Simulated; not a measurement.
# Lu-Hf mixtures: scan of ordered alloys across composition

The task is a scan of ordered alloys across composition, for Lu-Hf mixtures.

Computed with an electronic-structure code, driven from Python. Level of theory: DFT LDA, plane waves, PAW.

## (1) Starting point

Lu Fm-3m: Symmetry: Fm-3m, No. 225, cubic system. Conventional cell: a = 4.900 Å, b = 4.900 Å, c = 4.900 Å, α = 90.00°, β = 90.00°, γ = 90.00°. Lu (site symmetry m-3m) has 12 Lu at 3.46 Å as nearest neighbours.

Lu3Hf Pm-3m: The structure is cubic, space group Pm-3m (No. 221). The conventional cell has a = 4.792 Å, b = 4.792 Å, c = 4.792 Å, α = 90.00°, β = 90.00°, γ = 90.00°. Hf (site symmetry m-3m) is surrounded by 12 Lu at 3.39 Å. Lu (site symmetry 4/mmm) has 4 Hf at 3.39 Å and 8 Lu at 3.39 Å as nearest neighbours.

LuHf P4/mmm: It takes space group P4/mmm (No. 123, tetragonal). Conventional cell: a = 3.313 Å, b = 3.313 Å, c = 4.685 Å, α = 90.00°, β = 90.00°, γ = 90.00°. Hf (site symmetry 4/mmm) is surrounded by 4 Hf at 3.31 Å and 8 Lu at 3.31 Å. Around Lu (site symmetry 4/mmm) lie 8 Hf at 3.31 Å and 4 Lu at 3.31 Å.

LuHf3 Pm-3m: Symmetry: Pm-3m, No. 221, cubic system. The conventional cell has a = 4.577 Å, b = 4.577 Å, c = 4.577 Å, α = 90.00°, β = 90.00°, γ = 90.00°. Hf (site symmetry 4/mmm) has 8 Hf at 3.24 Å and 4 Lu at 3.24 Å as nearest neighbours. Around Lu (site symmetry m-3m) lie 12 Hf at 3.24 Å.

Hf Fm-3m: Symmetry: Fm-3m, No. 225, cubic system. Conventional cell: a = 4.470 Å, b = 4.470 Å, c = 4.470 Å, α = 90.00°, β = 90.00°, γ = 90.00°. Around Hf (site symmetry m-3m) lie 12 Hf at 3.16 Å.

The script holds or builds the structure itself.

## (2) Script

lu.py

```python
"""Ordered Lu-Hf cells across composition, after relaxing cells and atoms."""

from collections import Counter
import warnings

import dft
import numpy as np
import pandas as pd


def fcc(a_site, a):
    return (
        dft.Lattice.fcc(a)
        .space_group(225)
        .atom(a_site, (0, 0, 0))
        .primitive()
    )

A_FIRST, A_LAST = 4.9, 4.47


def run_phase(name, crystal):
    calc = (
        crystal.calculation()
        .functional("lda")
        .scf(tolerance=1e-07)
        .basis(520)
        .kpoints(spacing=0.3)  # sampling of the Brillouin zone
        .occupations("gaussian", width=0.05)  # the run then minimises F = E - TS
        .band_table()  # levels at the mesh points
    )
    calc = calc.relax(force_tolerance=0.01, cell=True)
    return calc.run()


def volume_per_atom(outcome):
    return abs(np.linalg.det(outcome.lattice.cell_ang)) / len(outcome.lattice.sites)


def counts(outcome):
    return Counter(site.symbol for site in outcome.lattice.sites)


def main() -> None:
    warnings.simplefilter("ignore", dft.DeckWarning)

    # swap the mixed sites of the conventional cell one by one
    phases = {}
    for k in range(4 + 1):
        a = A_FIRST + (A_LAST - A_FIRST) * k / 4
        cell = fcc("Lu", a).conventional().resolved()
        sites = [site.position for site in cell.sites if site.symbol == "Lu"]
        for position in sites[:k]:
            cell = cell.substitution("Hf", at=position, replaces="Lu")
        phases[f"Lu{4 - k}Hf{k}"] = cell.resolved()

    done = {name: run_phase(name, crystal) for name, crystal in phases.items()}

    # mixing quantities against the straight line between the end members, both on this lattice
    x = {name: counts(o)["Hf"] / (counts(o)["Lu"] + counts(o)["Hf"]) for name, o in done.items()}
    first, last = min(x, key=x.get), max(x, key=x.get)
    energy = {name: o.report["energy_sigma0_ev"] / len(o.lattice.sites) for name, o in done.items()}
    volume = {name: volume_per_atom(o) for name, o in done.items()}
    rows = []
    for name in sorted(done, key=x.get):
        line = lambda table: (1 - x[name]) * table[first] + x[name] * table[last]
        rows.append((name, x[name], 1000 * (energy[name] - line(energy)), volume[name], 100 * (volume[name] / line(volume) - 1)))
    print(pd.DataFrame(rows, columns=["cell", "x(Hf)", "E_mix (meV/atom)", "V (A^3/atom)", "excess V (%)"]).round(4).to_string(index=False))


if __name__ == "__main__":
    main()
```

## (3) The calls as engine input

The engine receives this input (first run):

```yaml
crystal:
  lattice:
    - [4.9, 0.0, 0.0]
    - [3.0003846579110154e-16, 4.9, 0.0]
    - [3.0003846579110154e-16, 3.0003846579110154e-16, 4.9]
  atoms:
    - { symbol: Lu, position: [0.0, 0.0, 0.0] }
    - { symbol: Lu, position: [0.0, 0.5, 0.5] }
    - { symbol: Lu, position: [0.5, 0.0, 0.5] }
    - { symbol: Lu, position: [0.5, 0.5, 0.0] }
basis:
  ecutwfc: 520.0
kpoints:
  mp_grid:
    kspacing: 0.3
hamiltonian:
  xc: lda
scf:
  convergence:
    dr2_threshold: 1.0e-07
  occupations:
    method: gaussian
    width: 0.05
relax:
  f_tol: 0.01
  cell: {}
output:
  eigenvalues: true
```

## (4) Launch

Started as:

```sh
python lu.py
```

Log:

```text
  cell  x(Hf)  E_mix (meV/atom)  V (A^3/atom)  excess V (%)
Lu4Hf0   0.00            0.0000       25.3548        0.0000
Lu3Hf1   0.25           54.0261       23.9155       -1.0583
Lu2Hf2   0.50           79.0260       22.7872       -0.8731
Lu1Hf3   0.75           74.6363       21.5136       -1.3336
Lu0Hf4   1.00            0.0000       20.6210        0.0000
```

Run time: 2.6 min. Hardware: 1 thread of Arm Neoverse V2, shared host; peak memory 0.57 GiB.

Lines on the test bed's own set-up are left out of the output.

## (5) Run by run

From the records of these 5 runs:

| run | system | space group at the end | energy (eV/atom) | from the elements (meV/atom) | final volume (Å³/atom) | pressure (GPa) | SCF cycles in all | CPU time (s) |
| --- | --- | --- | --- | --- | --- | --- | --- | --- |
| 1 | Lu (4 atoms) | Fm-3m | -14492.9611 | 0.0 | 25.35 | -0.01 | 24 | 23 |
| 2 | Lu3Hf (4 atoms) | Pm-3m | -14738.8703 | 54.0 | 23.92 | 0.00 | 30 | 30 |
| 3 | LuHf (4 atoms) | P4/mmm | -14984.8087 | 79.0 | 22.79 | 0.00 | 34 | 51 |
| 4 | LuHf3 (4 atoms) | Pm-3m | -15230.7763 | 74.6 | 21.51 | -0.03 | 36 | 28 |
| 5 | Hf (4 atoms) | Fm-3m | -15476.8143 | 0.0 | 20.62 | 0.00 | 27 | 22 |

Energies are extrapolated to zero smearing width, as in the script. Totals carry meaning only in balanced differences at one level of theory.

## (6) The relaxation of run 1, step by step

Relaxation path:

| step | E - E(step 1) (eV/cell) | largest force component (eV/Å) | pressure (GPa) | volume (Å³) |
| --- | --- | --- | --- | --- |
| 1 | 0.0000 | 0.0000 | -5.94 | 117.65 |
| 2 | -0.3329 | 0.0000 | 0.06 | 101.27 |
| 3 | -0.3329 | 0.0000 | -0.01 | 101.42 |
| 4 | -0.3325 | 0.0000 | -0.01 | 101.42 |

Step 1 is the start. Step 4 repeats the geometry before it on a plane-wave basis chosen anew for that cell, so its energy need not be comparable with the rows above.

|  | before | after | change |
| --- | --- | --- | --- |
| a (Å) | 4.900 | 4.663 | -4.8 % |
| b (Å) | 4.900 | 4.663 | -4.8 % |
| c (Å) | 4.900 | 4.663 | -4.8 % |
| volume (Å³/atom) | 29.41 | 25.35 | -13.8 % |
| shortest distance (Å) | 3.465 | 3.298 | -4.8 % |
| space group (0.01 Å) | Fm-3m | Fm-3m | same |

Forces and stress were held to the start's 192 operations: a distortion of lower symmetry was not tested.

## (7) How the relaxation of run 5 went

The steps of the relaxation:

| step | energy from step 1 (eV/cell) | largest force component (eV/Å) | pressure (GPa) | volume (Å³) |
| --- | --- | --- | --- | --- |
| 1 | 0.0000 | 0.0000 | -8.51 | 89.31 |
| 2 | -0.0309 | 0.0000 | 9.77 | 76.88 |
| 3 | -0.1913 | 0.0000 | -0.85 | 83.06 |
| 4 | -0.1929 | 0.0000 | -0.07 | 82.53 |
| 5 | -0.1929 | 0.0000 | 0.00 | 82.48 |
| 6 | -0.1926 | 0.0000 | 0.00 | 82.48 |

Step 1 is the start. Step 6 repeats the geometry before it on a plane-wave basis chosen anew for that cell, so its energy need not be comparable with the rows above.

|  | before | after | change |
| --- | --- | --- | --- |
| a (Å) | 4.470 | 4.353 | -2.6 % |
| b (Å) | 4.470 | 4.353 | -2.6 % |
| c (Å) | 4.470 | 4.353 | -2.6 % |
| volume (Å³/atom) | 22.33 | 20.62 | -7.6 % |
| shortest distance (Å) | 3.161 | 3.078 | -2.6 % |
| space group (0.01 Å) | Fm-3m | Fm-3m | same |

The run keeps the 192 symmetry operations of the start, so it could not have lowered the symmetry.

## (8) Results

| quantity | value |
| --- | --- |
| runs compared | 5 |
| energy of Lu3Hf (run 2) from the elements | 54 meV/atom |
| energy of LuHf (run 3) from the elements | 79 meV/atom |
| energy of LuHf3 (run 4) from the elements | 75 meV/atom |

**Reading.** Mixing energies: +75 meV an atom at x(Lu) = 0.25 (volume -1.3 % off the straight line), +79 meV an atom at x(Lu) = 0.50 (volume -0.9 % off the straight line) and +54 meV an atom at x(Lu) = 0.75 (volume -1.1 % off the straight line). All are positive, so the end members on this lattice are favoured over these cells. In run 1, over 2 moves the cell shrank by 13.8 % in volume, and the space group stayed Fm-3m. In run 5, over 4 moves the cell shrank by 7.6 % in volume, and the space group stayed Fm-3m. Reading the output:
- The run is spin-unpolarised.
- The program warned that this SCF threshold is loose for forces or stresses.
- Spin-orbit coupling, which matters for elements this heavy, is left out.
- These are small ordered cells, with both end members on the same lattice, which need not be their own; they aren't random solutions. Differences under about 40 meV an atom lie within the error of mesh and functional.
- The cells are prototypes set up for this calculation and needn't exist.
